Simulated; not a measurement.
# ZrPt: the cost of one run

Computed with an electronic-structure code (DFT with U by linear response, scalar-relativistic, plane waves, PAW, unless a step's input says otherwise).

### Step 1. The system as given

The structure is cubic, space group Pm-3m (No. 221). The conventional cell has a = 3.310 Å, b = 3.310 Å, c = 3.310 Å, α = 90.00°, β = 90.00°, γ = 90.00°. Around Zr (site symmetry m-3m) lie 8 Pt at 2.87 Å. Pt (site symmetry m-3m) has 8 Zr at 2.87 Å as nearest neighbours.

Coordinates:

```xyz
2
Lattice="3.3100 0.0000 0.0000 0.0000 3.3100 0.0000 0.0000 0.0000 3.3100" Properties=species:S:1:pos:R:3 pbc="T T T"
Zr    0.0000    0.0000    0.0000
Pt    1.6550    1.6550    1.6550
```

At PBE, an earlier run found 7.56 GPa for this cell of 18.132 Å³/atom (8×8×8 mesh), a metal on this mesh. The cell is compressed at this level.

All runs below keep this geometry.

### Step 2. PBE, one shot, started from U = 0, 2×2×2 q-mesh, all-electron orthogonalised atomic projectors

input.yaml reads:

```yaml
crystal:
  lattice:
    - [3.3099972314, 0.0, 0.0]
    - [0.0, 3.3099972314, 0.0]
    - [0.0, 0.0, 3.3099972314]
  atoms:
    - { symbol: Zr, position: [0.0, 0.0, 0.0] }
    - { symbol: Pt, position: [0.5, 0.5, 0.5] }
basis:
  ecutwfc: 420
  ecutrho_ratio: 4
kpoints:
  mp_grid: { grid: [8, 8, 8] }
hamiltonian:
  xc: pbe
  hubbard:
    sites:
      - { species: Pt, l: d, u_eff: linear-response }
      - { species: Zr, l: d, u_eff: linear-response }
    lr: { qmesh: [2, 2, 2] }
scf:
  occupations: { method: gaussian, width: 0.05 }
output:
  forces: true
  stress: true
  eigenvalues: true
  populations: true
  hubbard: { sites: [{ species: Pt, l: d }, { species: Zr, l: d }] }
  dos: { projected: true, de: 0.02 }
  write_density: true
  write_potential: true
  elf: true
  volumetric_format: npy
```

Command:

```bash
> dft run input.yaml --threads 4 --pin off --max-ram 6144MiB --backend cpu --events-out ev --progress --plain --runs-dir out
```

**Question.** How long does this run take on 4 threads of Arm Neoverse N1, shared host, and how much memory does it need?

About 25 s, with a peak of 0.47 GiB.
